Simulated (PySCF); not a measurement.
# C₇H₉F: a tour of settings

Which settings matter for C₇H₉F (`C=C/C=C(/C=C)CF`), and how do bad ones show?

Computed with PySCF 2.14.0, with density-fitted response routines of our own, on a single molecule in the gas phase. Atoms are numbered from 0 throughout.

## Step 1: The starting structure

17 atoms, charge 0, multiplicity 1; geometry from: GFN2-xTB.

Bonds of the start (Å): C0–C1 1.33, C1–C2 1.44, C2–C3 1.35, C3–C4 1.45, C4–C5 1.33, C3–C6 1.50, C6–F7 1.38, C0–H8 1.08, C0–H9 1.08, C1–H10 1.08, C2–H11 1.08, C4–H12 1.08, C5–H13 1.08, C5–H14 1.08, C6–H15 1.09, C6–H16 1.10.

## Step 2: Shielding tensors: PBE0/6-31G*

The job: settings as JSON, then the geometry in Å.

```
{"job": {"kind": "nmr", "xc": "PBE0", "basis": "6-31G*", "pop": true, "scf": {"aux": "def2-universal-jkfit"}}, "charge": 0, "multiplicity": 1}
C      3.218378     0.246517    -0.262189
C      2.041844    -0.243150     0.127223
C      0.798947     0.431364    -0.135512
C     -0.453142     0.033662     0.175268
C     -1.577424     0.890277    -0.156178
C     -2.853162     0.658993     0.143001
C     -0.757422    -1.272829     0.856543
F     -1.279377    -1.069689     2.118246
H      4.143853    -0.261263    -0.053605
H      3.291486     1.174381    -0.805463
H      2.015820    -1.176146     0.672026
H      0.904453     1.381370    -0.646386
H     -1.315450     1.797910    -0.685431
H     -3.179175    -0.210932     0.685484
H     -3.623601     1.357809    -0.133694
H      0.131048    -1.893331     0.990185
H     -1.514073    -1.832912     0.293852
```

Level: GIAO PBE0/6-31G* NMR shielding, non-relativistic, gas phase.

On the command line:

```console
$ OMP_NUM_THREADS=1 python probes_run.py task.json out
```

The driver reads the jobs from task.json and runs them one after another.

Log:

```text
final grid: 138408 points
cycle   1  E = -371.4255331367  dE =  1.013e+00  |g| = 5.717e-01  |ddm| = 3.846e+00
cycle   2  E = -371.4046785791  dE =  2.085e-02  |g| = 7.095e-01  |ddm| = 1.103e+00
cycle   3  E = -371.4931177094  dE = -8.844e-02  |g| = 9.029e-02  |ddm| = 6.290e-01
cycle   4  E = -371.4947954772  dE = -1.678e-03  |g| = 2.917e-02  |ddm| = 1.256e-01
cycle   5  E = -371.4949590893  dE = -1.636e-04  |g| = 1.663e-02  |ddm| = 4.524e-02
cycle   6  E = -371.4950321501  dE = -7.306e-05  |g| = 1.852e-03  |ddm| = 1.704e-02
cycle   7  E = -371.4950329973  dE = -8.472e-07  |g| = 4.857e-04  |ddm| = 2.171e-03
cycle   8  E = -371.4950330522  dE = -5.490e-08  |g| = 2.083e-04  |ddm| = 6.591e-04
cycle   9  E = -371.4950330646  dE = -1.239e-08  |g| = 5.404e-05  |ddm| = 2.593e-04
cycle  10  E = -371.4950330654  dE = -7.542e-10  |g| = 1.774e-05  |ddm| = 6.750e-05
converged SCF energy = -371.4950330654

GIAO shielding tensors (ppm)
atom      isotropic    diamagn.    paramagn.     s11        s22        s33       span
  0 C       77.576     256.929    -179.353    -17.573     80.598    169.702    187.275
  1 C       70.493     255.479    -184.985    -34.389     68.891    176.978    211.367
  2 C       63.920     258.072    -194.151    -14.121     65.016    140.865    154.986
  3 C       65.522     251.201    -185.679    -17.801     49.284    165.082    182.883
  4 C       63.394     254.887    -191.493    -35.016     72.449    152.749    187.764
  5 C       82.638     257.687    -175.049    -12.853     80.603    180.164    193.017
  6 C      121.293     247.364    -126.070     90.384    101.032    172.463     82.080
  7 F      425.414     469.664     -44.251    395.188    416.113    464.940     69.752
  8 H       26.958      28.818      -1.860     24.648     26.086     30.138      5.490
  9 H       26.916      31.574      -4.659     24.161     26.085     30.500      6.339
 10 H       25.488      31.932      -6.444     22.862     23.244     30.357      7.496
 11 H       26.290      34.273      -7.984     23.996     24.388     30.485      6.489
 12 H       26.008      31.422      -5.414     24.105     24.528     29.390      5.285
 13 H       26.651      32.042      -5.391     24.256     25.129     30.567      6.311
 14 H       27.003      28.913      -1.910     25.194     26.042     29.772      4.577
 15 H       26.862      31.394      -4.532     22.613     26.776     31.199      8.586
 16 H       27.006      30.892      -3.886     25.059     26.200     29.759      4.700
```

Run time: 28 s. Hardware: 1 thread of Arm Neoverse N1, shared host; peak memory 0.7 GiB.

Shifts follow as δ = σ(reference) − σ, with reference shieldings (ppm) from runs at the same level and on the same kind of geometry: ¹H TMS 32.41, ¹³C TMS 196.4, ¹⁹F CFCl3 192.5. The references are single molecules in the gas phase, so shifts against H2O, NH3, PH3, H3PO4 or CFCl3 are not on the usual liquid scales and can be off by tens of ppm. Atoms listed in one row are averaged.

| atoms | environment | σ (ppm) | δ (ppm) |
| --- | --- | --- | --- |
| C4 | alkene CH | 63.4 | 133.0 |
| C2 | alkene CH | 63.9 | 132.5 |
| C3 | fully substituted alkene carbon | 65.5 | 130.9 |
| C1 | alkene CH | 70.5 | 125.9 |
| C0 | terminal =CH2 carbon | 77.6 | 118.8 |
| C5 | terminal =CH2 carbon | 82.6 | 113.7 |
| C6 | allylic sp3 CH2 bonded to F | 121.3 | 75.1 |
| H10 | hydrogen on an alkene CH | 25.49 | 6.92 |
| H12 | hydrogen on an alkene CH | 26.01 | 6.40 |
| H11 | hydrogen on an alkene CH | 26.29 | 6.12 |
| H13 | hydrogen on a terminal =CH2 carbon | 26.65 | 5.76 |
| H9 | hydrogen on a terminal =CH2 carbon | 26.92 | 5.50 |
| H15, H16 | hydrogen on an allylic sp3 CH2 bonded to F | 26.93 | 5.48 |
| H8 | hydrogen on a terminal =CH2 carbon | 26.96 | 5.45 |
| H14 | hydrogen on a terminal =CH2 carbon | 27.00 | 5.41 |
| F7 | fluorine on an sp3 carbon | 425.4 | -232.9 |

The run also stored atomic charges by several schemes (e):

| atoms | Mulliken | IAO | Hirshfeld | ESP fit |
| --- | --- | --- | --- | --- |
| C0 | -0.41 | -0.30 | -0.09 | -0.44 |
| C1 | -0.10 | -0.14 | -0.04 | -0.03 |
| C2 | -0.22 | -0.13 | -0.04 | -0.22 |
| C3 | 0.09 | -0.01 | 0.00 | 0.11 |
| C4 | -0.13 | -0.14 | -0.05 | -0.17 |
| C5 | -0.41 | -0.31 | -0.10 | -0.36 |
| C6 | -0.03 | 0.03 | 0.03 | -0.01 |
| F7 | -0.34 | -0.32 | -0.13 | -0.18 |

Mayer bond orders: C0–C1 1.83, C1–C2 1.14, C2–C3 1.69, C3–C4 1.13, C4–C5 1.86, C3–C6 1.00, C6–F7 0.88.

## Step 3: TDDFT and polarisability: BLYP/6-31G-J

Settings changed since step 2:

```diff
@@ -1,2 +1,2 @@
-{"job": {"kind": "nmr", "xc": "PBE0", "basis": "6-31G*", "pop": true, "scf": {"aux": "def2-universal-jkfit"}}, "charge": 0, "multiplicity": 1}
+{"job": {"kind": "uv", "xc": "BLYP", "basis": "6-31G-J", "nstates": 3, "ntriplets": 2, "tda": false, "scf": {"guess": "random", "max_cycle": 80}}, "charge": 0, "multiplicity": 1}
 C      3.218378     0.246517    -0.262189
```

With the program's defaults for keys left out, this is: BLYP/6-31G-J.

Log:

```text
KeyError: 'Element f (Z=9) not found in basis 6-31G-J version 0'
```

Run time: 0.01 s. Hardware: 1 thread of Arm Neoverse N1, shared host.

**What went wrong.** The basis 6-31G-J has no functions for an element of the molecule, so the input was refused before any integral. Cure: choose a basis that covers all elements.

## Step 4: Excited states and response: HSE06/6-311G**

Settings changed since step 3:

```diff
@@ -1,2 +1,2 @@
-{"job": {"kind": "uv", "xc": "BLYP", "basis": "6-31G-J", "nstates": 3, "ntriplets": 2, "tda": false, "scf": {"guess": "random", "max_cycle": 80}}, "charge": 0, "multiplicity": 1}
+{"job": {"kind": "uv", "xc": "HSE06", "basis": "6-311G**", "nstates": 12, "ntriplets": 5, "tda": false, "scf": {"aux": "def2-universal-jkfit", "conv": 1e-11}}, "charge": 0, "multiplicity": 1}
 C      3.218378     0.246517    -0.262189
```

Level: TDDFT HSE06/6-311G**, vertical, gas phase, core orbitals frozen in the response.

Log:

```text
final grid: 138408 points
cycle   1  E = -371.5646094598  dE =  9.665e-01  |g| = 5.735e-01  |ddm| = 3.371e+00
cycle   2  E = -371.5311663647  dE =  3.344e-02  |g| = 7.648e-01  |ddm| = 1.242e+00
cycle   3  E = -371.6310289183  dE = -9.986e-02  |g| = 1.040e-01  |ddm| = 7.881e-01
cycle   4  E = -371.6329030282  dE = -1.874e-03  |g| = 4.244e-02  |ddm| = 1.262e-01
cycle   5  E = -371.6332540670  dE = -3.510e-04  |g| = 2.201e-02  |ddm| = 5.287e-02
cycle   6  E = -371.6333806172  dE = -1.266e-04  |g| = 3.065e-03  |ddm| = 1.879e-02
cycle   7  E = -371.6333826398  dE = -2.023e-06  |g| = 1.152e-03  |ddm| = 3.191e-03
cycle   8  E = -371.6333829836  dE = -3.438e-07  |g| = 3.668e-04  |ddm| = 1.187e-03
cycle   9  E = -371.6333830202  dE = -3.655e-08  |g| = 9.933e-05  |ddm| = 3.693e-04
cycle  10  E = -371.6333830223  dE = -2.112e-09  |g| = 4.170e-05  |ddm| = 1.019e-04
cycle  11  E = -371.6333830227  dE = -4.254e-10  |g| = 1.062e-05  |ddm| = 3.619e-05
cycle  12  E = -371.6333830227  dE = -2.422e-11  |g| = 2.588e-06  |ddm| = 1.085e-05
cycle  13  E = -371.6333830227  dE = -3.411e-12  |g| = 9.629e-07  |ddm| = 2.771e-06
converged SCF energy = -371.6333830227

Static polarisability (au): isotropic 92.545, principal 40.888 69.937 166.810

Singlet excitations
state   eV       nm        f      main configurations
  1   4.7976    258.4   0.94470   H->L 0.98
  2   5.8770    211.0   0.04505   H-1->L 0.71, H->L+1 0.26
  3   6.2214    199.3   0.00127   H-2->L 0.93
  4   6.6343    186.9   0.00252   H-3->L 0.81, H->L+2 0.09
  5   6.7527    183.6   0.01985   H->L+2 0.75, H-4->L 0.10, H->L+1 0.09
  6   6.8616    180.7   0.00053   H->L+3 0.93
  7   7.0176    176.7   0.00156   H->L+4 0.79, H-4->L 0.14
  8   7.1214    174.1   0.01803   H->L+1 0.46, H-1->L 0.19, H-4->L 0.11
  9   7.2653    170.7   0.00037   H-5->L 0.93
 10   7.3945    167.7   0.00064   H->L+5 0.89
 11   7.6104    162.9   0.00041   H-6->L 0.70
 12   7.7275    160.4   0.01120   H->L+6 0.56, H-4->L 0.19, H-6->L 0.12

Triplet excitations (Tamm-Dancoff, eV): 2.4918 4.2062 5.2510 5.8019 5.9950
```

It took 92 s on 1 thread of Arm Neoverse N1, shared host; peak memory 0.99 GiB.

Frontier orbitals and where they lie:

| orbital | eV | atoms |
| --- | --- | --- |
| HOMO−3 | -9.07 | F7 38 %, C6 16 %, H16 14 % |
| HOMO−2 | -8.78 | F7 25 %, C6 14 %, C3 14 % |
| HOMO−1 | -8.01 | C4 28 %, C5 20 %, C1 19 % |
| HOMO | -6.00 | C5 24 %, C0 22 %, C2 18 % |
| LUMO | -1.91 | C0 24 %, C5 18 %, C2 18 % |
| LUMO+1 | 0.65 | C4 28 %, C5 23 %, C1 18 % |
| LUMO+2 | 1.16 | C6 15 %, C1 14 %, C2 11 % |

With each of the 12 states as a Gaussian band of 0.4 eV half-width at 1/e, the curve within the window shown has maxima at 258 nm (ε 38,000), 211 nm (ε 1,900), 179 nm (ε 1,400) L/(mol cm). Beyond the last state computed it falls off for lack of states. The curve at chosen wavelengths:

| nm | ε (L/mol/cm) |
| --- | --- |
| 154 | 271 |
| 160 | 564 |
| 165 | 724 |
| 171 | 1077 |
| 176 | 1359 |
| 182 | 1349 |
| 188 | 1022 |
| 193 | 854 |
| 199 | 1114 |
| 204 | 1567 |
| 210 | 1881 |
| 216 | 1772 |
| 221 | 1822 |
| 227 | 3240 |
| 232 | 6630 |
| 238 | 14035 |
| 244 | 23926 |
| 249 | 31755 |
| 255 | 37512 |
| 260 | 37922 |
| 266 | 33577 |
| 272 | 26134 |
| 277 | 19456 |
| 283 | 12470 |
| 288 | 8053 |
| 294 | 4444 |

Ground-state properties from the same run:

| property | computed |
| --- | --- |
| dipole moment (D) | 1.81 |
| polarisability (Å³) | 13.71 |
| HOMO–LUMO gap (eV) | 4.10 |
| −ε(HOMO) (eV) | 6.00 |

(Part 1 of 2 ends here.)
